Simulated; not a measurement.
# KCl: a line through an energy map

One line of a two-coordinate grid on KCl (Fm-3m, No. 225; 4 atoms in the cell): strain +e along z and -e/2 along x and y is varied, at amplitude of mode 4 (92 cm⁻¹) = −0.497 Å.

Method: DFT PBE, scalar-relativistic, plane waves, PAW.

1 further run of the same task is left out (it didn't finish).

**1. The system as given**

It takes space group Fm-3m (No. 225, cubic). Conventional cell: a = 6.380 Å, b = 6.380 Å, c = 6.380 Å, α = 90.00°, β = 90.00°, γ = 90.00°. Around K (site symmetry m-3m) lie 6 Cl at 3.19 Å. Cl (site symmetry m-3m) is surrounded by 6 K at 3.19 Å.

Coordinates:

```cif
data_structure
_symmetry_space_group_name_H-M 'Fm-3m'
_symmetry_Int_Tables_number 225
_cell_length_a 6.3796
_cell_length_b 6.3796
_cell_length_c 6.3796
_cell_angle_alpha 90.000
_cell_angle_beta 90.000
_cell_angle_gamma 90.000
_cell_volume 259.64
loop_
_atom_site_label
_atom_site_type_symbol
_atom_site_symmetry_multiplicity
_atom_site_Wyckoff_symbol
_atom_site_fract_x
_atom_site_fract_y
_atom_site_fract_z
_atom_site_occupancy
K1 K 4 a 0.00000 0.00000 0.00000 1
Cl1 Cl 4 b 0.50000 0.00000 0.00000 1
```

It is the result of an earlier relaxation at this level (volume 32.46 Å³/atom; gap on the mesh: 5.05 eV).

**2. What is varied**

The energy is mapped over a normal mode and a strain (zone-centre modes of the cell shown, which folds in the wave vector (0, 0, 1/2) of the primitive cell) (x along [1 0 0], y along [0 1 0], z along [0 0 1] of the conventional cell).

The axes are (1) amplitude of mode 4 (92 cm⁻¹), largest displacement in the unstrained cell: 7 values from −0.497 Å; (2) strain +e along z and -e/2 along x and y: 7 values from −7.00 %.

Nothing else is relaxed (the pattern is fixed in fractional coordinates). Energies count from the relaxed high-symmetry cell. Points are written as (first, second).

The modes come from a phonon run on the reference cell, made beforehand.

The patterns, per unit of each coordinate (Å):

| atom | x1 | y1 | z1 |
| --- | --- | --- | --- |
| K1 | 0.778 | -0.604 | 0.174 |
| K2 | -0.778 | 0.604 | -0.174 |
| Cl3 | 0.000 | 0.000 | 0.000 |
| Cl4 | 0.000 | 0.000 | 0.000 |

**3. Point (−0.497 Å, −7.00 %)**

Input file input.yaml:

```yaml
crystal:
  lattice:
    - [0.0, -3.3014263759, -2.9664990624]
    - [-3.3014263759, 0.0, -2.9664990624]
    - [3.3014263759, 3.3014263759, -5.9329981249]
  atoms:
    - { symbol: K, position: [-0.0940348669, 0.1212228875, 0.0] }
    - { symbol: K, position: [0.5940348669, 0.3787771125, 0.5] }
    - { symbol: Cl, position: [0.75, 0.75, 0.75] }
    - { symbol: Cl, position: [0.25, 0.25, 0.25] }
basis:
  ecutwfc: 420
kpoints:
  mp_grid: { grid: [6, 6, 6] }
hamiltonian:
  xc: pbe
  pseudopotentials: { kind: paw }
scf:
  occupations: { method: gaussian, width: 0.05 }
output:
  forces: true
  stress: true
  eigenvalues: true
```

On the command line:

```sh
$ dft run input.yaml --threads 1 --pin off --max-ram 2048MiB --backend cpu --events-out ev --progress --plain --runs-dir out
```

The session goes on with these runs: the other points of the line.

Before running it: what results should come out? Wanted: for each run, strain +e along z and -e/2 along x and y; energy; slope; pressure; largest force on an atom.

**Answer**, as computed:

| strain +e along z and -e/2 along x and y (%) | step | energy (meV) | slope (meV per %) | pressure (GPa) | largest force on an atom (eV/Å) |
| --- | --- | --- | --- | --- | --- |
| −7.00 | 3 | 310 | −17 | 1.69 | 0.45 |
| −4.67 | 4 | 286 | −3 | 1.49 | 0.53 |
| −2.33 | 5 | 293 | 8 | 1.45 | 0.61 |
| 0.00 | 6 | 324 | 18 | 1.55 | 0.71 |
| 2.33 | 7 | 378 | 27 | 1.78 | 0.81 |
| 4.67 | 8 | 452 | 36 | 2.14 | 0.93 |
| 7.00 | 9 | 546 | 45 | 2.60 | 1.06 |

Energies count from the relaxed high-symmetry cell. Slopes come from the forces (and the stress, where the cell changes), not from differences of energies.

**Reading.** Along the line the energy is lowest at −4.67 %, 286 meV from the zero. A fit to energies and slopes at the lowest point and its two neighbours puts the minimum at −4.035 %, with a curvature of about 5.2 meV per %². The highest point computed, at 7.00 %, lies 260 meV above the lowest. This is one cut through a surface in two coordinates; the map's lowest point lies off it.

Timing: 10 timed runs behind this (inputs of 2 to 4 atoms; 1 unconverged or failed) lasted 7 s to 13 min of wall time each (median 28 s), on one thread of Arm Neoverse N1. For example: PBE cell relaxation (2 atoms), 7 s; PBE single point (7 runs, 4 atoms), 27 to 38 s each. This isn't a like-for-like benchmark. The hosts were shared with other jobs. The program was a development build.
